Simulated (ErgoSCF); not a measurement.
**One shape, several levels: CH3I (methyl iodide)**

We compute a comparison of 3 runs (HF/STO-3G, HF/3-21G, PBE0/STO-3G) of CH3I (methyl iodide). 

The calculation is run with ErgoSCF 3.8.

2 further runs of the same task are left out: 1 that didn't finish, 1 set aside as unsound or not needed.

### Step 1. The system as given

The species is CH3I (5 atoms), meant as a singlet with charge 0. As SMILES, `CI`. The shape is that of a GFN2-xTB optimisation.

Bond lengths: C1–I2 2.143 Å, C1–H3 1.083 Å, C1–H4 1.083 Å, C1–H5 1.083 Å. Angles: I2–C1–H3 108.2°, I2–C1–H4 108.2°, I2–C1–H5 108.2°, H3–C1–H4 110.7°, H3–C1–H5 110.7°, H4–C1–H5 110.7°.

### Step 2. A single-point energy at HF/STO-3G (run 1)

The input, input.ego:

```
set_nthreads("env")
molecule_inline Angstrom
C       -0.043680      -0.161230       0.151740
I        0.371210       1.369680      -1.289300
H        0.754600      -0.891180       0.109040
H       -0.089540       0.299130       1.130470
H       -0.992590      -0.616390      -0.101950
EOF
spin_polarization = 0
scf.output_mulliken_pop = 1
basis = "STO-3G"
tmpdir = "."
scf.max_number_of_iterations = 120
scf.use_diagonalization = 1
run "HF"
```

The basis set STO-3G is read from a file made from the Basis Set Exchange's data (not shown).

Run with:

```bash
$ ergo input.ego
```

The program printed:

```text
[...]
INSC SCF_general constructor, number of basis functions: 35
[...]
INSC Energy   1 =      -7050.18632339555
[...]
INDE E_LUMO =          0.30108490151
[...]
INSC Energy   9 =      -6889.83906393337  ( diff     -0.000000000147338 )
[...]
RESC CONVERGED after   9 iterations.
RESC FINAL ENERGY:      -6889.83906393337
[...]
INSC SCF: dipole_moment_x [atomic units] =      -0.13922742
INSC SCF: dipole_moment_y [atomic units] =      -0.51370757
INSC SCF: dipole_moment_z [atomic units] =       0.48356117
[...]
```

It took 3.6 s on 1 thread of Arm Neoverse V1, shared host; peak memory 0.26 GiB.

### Step 3. A single-point energy at HF/3-21G (run 2)

The input, run.inp:

```
# single point, CH3I
set_nthreads(1)
molecule_inline
C     -0.08254324    -0.30468054     0.28674704
I      0.70148523     2.58832008    -2.43642389
H      1.42598733    -1.68408613     0.20605574
H     -0.16920608     0.56527378     2.13627869
H     -1.87572325    -1.16480829    -0.19265758
EOF
scf.use_diagonalization = 1
scf.output_mulliken_pop = 1
tmpdir = "."
basis = "3-21G"
scf.max_number_of_iterations = 120
run "HF"
```

The basis set 3-21G is read from a file made from the Basis Set Exchange's data (not shown).

Run with:

```bash
$ ergo run.inp
```

The program printed:

```text
[...]
INSC SCF_general constructor, number of basis functions: 46
[...]
INSC Energy   1 =      -5687.32706547753
[...]
INDE E_LUMO =          0.12088495986
[...]
INSC Energy  16 =      -6926.70091793738  ( diff     -0.000000000020009 )
[...]
RESC CONVERGED after  16 iterations.
RESC FINAL ENERGY:      -6926.70091793738
[...]
INSC SCF: dipole_moment_x [atomic units] =      -0.14179986
INSC SCF: dipole_moment_y [atomic units] =      -0.52319247
INSC SCF: dipole_moment_z [atomic units] =       0.49250827
[...]
```

Wall time 7.2 s (1 thread of Arm Neoverse V1, shared host); peak memory 0.26 GiB.

### Step 4. The energy at PBE0/STO-3G (run 3)

The input, mol.xyz:

```xyz
5

C     -0.043680    -0.161230     0.151740
I      0.371210     1.369680    -1.289300
H      0.754600    -0.891180     0.109040
H     -0.089540     0.299130     1.130470
H     -0.992590    -0.616390    -0.101950
```

The input, job.ego:

```
set_nthreads(1)
molecule "mol.xyz"
spin_polarization = 0
scf.output_mulliken_pop = 1
scf.use_diagonalization = 1
basis = "STO-3G"
XC.radint = 1e-11
XC.sparse_mode = 0
tmpdir = "."
XC.angint = 41
scf.max_number_of_iterations = 120
run "PBE0"
```

The basis set STO-3G is read from a file made from the Basis Set Exchange's data (not shown).

Run with:

```bash
$ ergo job.ego
```

The program printed:

```text
[...]
INDF Weighted mixed functional:
[...]
INSC Energy   1 =      -7043.36134286889
[...]
INDE E_LUMO =          0.12334129304
[...]
INSC Energy  10 =      -6891.95006401882  ( diff      0.000000000000000 )
[...]
RESC CONVERGED after  10 iterations.
RESC FINAL ENERGY:      -6891.95006401882
[...]
INSC SCF: dipole_moment_x [atomic units] =      -0.13567152
INSC SCF: dipole_moment_y [atomic units] =      -0.50057718
INSC SCF: dipole_moment_z [atomic units] =       0.47120793
[...]
```

Run time: 5.4 s. Hardware: 1 thread of Arm Neoverse V1, shared host; peak memory 0.26 GiB.

### Step 5. The series

| run | level | integration grid | radint | energy (Eh) | dipole moment (D) | wall time |
| --- | --- | --- | --- | --- | --- | --- |
| 1 | HF/STO-3G | – | – | -6889.839064 | 1.83 | 3.6 s |
| 2 | HF/3-21G | – | – | -6926.700918 | 1.86 | 7.2 s |
| 3 | PBE0/STO-3G | Turbo | 1e-11 | -6891.950064 | 1.78 | 5.4 s |

### Step 6. Summary of results

| quantity | value |
| --- | --- |
| run 3: total energy | -6891.95006 Eh |
| run 3: dipole moment | 1.78 D |

**Reading.** The dipole moment (its size) runs from 1.78 D (PBE0/STO-3G) to 1.86 D (HF/3-21G). The two ends differ in method and basis. In runs 1, 3 the basis is minimal, so the values are rough. In runs 1, 2, 3 relativity is left out where basis or elements ask for it. All runs together took 16 s, the longest 7.2 s.
